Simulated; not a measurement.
# BH5O: interaction energy of a dimer with the counterpoise correction in Python

How strongly do two molecules of BH5O bind, and how much of that is basis error? The task is the interaction energy of a dimer with the counterpoise correction, for BH5O. SMILES: [BH3-][OH2+].

Computed with an electronic-structure code, driven from Python. Level of theory: PBE0/def2-SVP.

## 1. The system

Bond lengths: B1–O2 1.475 Å, B1–H3 1.115 Å, B1–H4 1.161 Å, B1–H5 1.229 Å, O2–H6 1.006 Å, O2–H7 1.020 Å. Angles: B1–O2–H6 108.5°, B1–O2–H7 104.4°, H6–O2–H7 104.2°, O2–B1–H3 114.6°, O2–B1–H4 106.4°, O2–B1–H5 109.8°, H3–B1–H4 108.8°, H3–B1–H5 111.3°, H4–B1–H5 105.4°.

The script holds or builds the structure itself.

## 2. Script

Input file dimer.py:

```python
"""Binding of a BH5O dimer at a trial geometry."""

from dataclasses import dataclass
import logging
import sys

import dft as az

logging.basicConfig(stream=sys.stdout, format="[%(levelname)s] %(message)s")
log = logging.getLogger("bh5o")
log.setLevel(logging.INFO)


@dataclass(frozen=True)
class RunConfig:
    basis: str = "def2-SVP"
    functional: str = "PBE0"


cfg = RunConfig()

FIRST = [
    ("B", (-0.2248, -0.4733, -0.2205)),
    ("O", (0.3033, 0.5169, 0.7369)),
    ("H", (0.201, -1.4978, -0.1121)),
    ("H", (-1.3707, -0.5238, -0.0406)),
    ("H", (-0.093, -0.0546, -1.3683)),
    ("H", (-0.1011, 1.4137, 0.5243)),
    ("H", (1.285, 0.6188, 0.48)),
]
SECOND = [
    ("B", (2.8375, -0.3654, 2.0624)),
    ("O", (3.3763, -1.2323, 3.1273)),
    ("H", (3.3005, 0.6472, 2.0084)),
    ("H", (3.0312, -0.919, 1.0603)),
    ("H", (1.615, -0.2922, 2.1634)),
    ("H", (2.8613, -2.097, 3.1263)),
    ("H", (3.0934, -0.7745, 3.9937)),
]

def energy(atoms, ghosts=()):
    molecule = az.Crystal.molecule()
    for symbol, xyz in atoms:
        molecule = molecule.atom(symbol, xyz)
    calc = (
        molecule.calculation()
        .basis(gaussian=cfg.basis)
        .functional(cfg.functional)
    )
    deck = calc.input()
    if ghosts:
        deck = deck.set(az.key.basis.gaussian.ghost_atoms, [{"symbol": s, "position_ang": list(xyz)} for s, xyz in ghosts])
    return az.Session.from_dict(deck).plan().execute().report["free_energy_ev"]

# monomers in their own basis and in the basis of the dimer
both = energy(FIRST + SECOND)
alone = energy(FIRST) + energy(SECOND)
ghosted = energy(FIRST, SECOND) + energy(SECOND, FIRST)
log.info(f"dimer {both:.6f} eV")
log.info(f"interaction, uncorrected   {96.485332 * (both - alone):8.3f} kJ/mol")
log.info(f"interaction, counterpoise  {96.485332 * (both - ghosted):8.3f} kJ/mol")
log.info(f"basis-set superposition    {96.485332 * (alone - ghosted):8.3f} kJ/mol")
```

## 3. Running it

The run is started by

```bash
python dimer.py
```

Standard output:

```text
[INFO] dimer -5596.199697 eV
[INFO] interaction, uncorrected     -6.310 kJ/mol
[INFO] interaction, counterpoise    -1.967 kJ/mol
[INFO] basis-set superposition       4.343 kJ/mol
```

Run time: 8.6 s. Hardware: 1 thread of Arm Neoverse V1, shared host; peak memory 0.23 GiB.

## 4. What each run gave

One row for each of the 5 runs:

```csv
run,system,ghost atoms,energy (eV),SCF cycles,CPU time (s)
1,B2H10O2,not set,-5596.1997,16,2.8
2,BH5O,not set,-2798.0672,13,0.65
3,BH5O,not set,-2798.0670,13,0.65
4,BH5O,a list of 7,-2798.1048,13,2
5,BH5O,a list of 7,-2798.0745,13,2
```

Totals carry meaning only in balanced differences at one level of theory.

## 5. Summary of results

```
                        quantity          value
 interaction energy, uncorrected  -6.310 kJ/mol
interaction energy, counterpoise  -1.967 kJ/mol
                   runs compared              5
```

**Reading.** The counterpoise correction takes away 69 % of the apparent binding. Uncorrected it is -6.310 kJ/mol, with the counterpoise correction -1.967 kJ/mol; the difference, 4.34 kJ/mol, is the superposition error. Caveats:
- The dimer is a generated trial pose of unrelaxed monomers, not a minimum, so the figure is no binding energy, and the basis set is small.
- This level lacks the dispersion part of the attraction (electrostatics and induction are there), which can decide the sign where the interaction is weak.
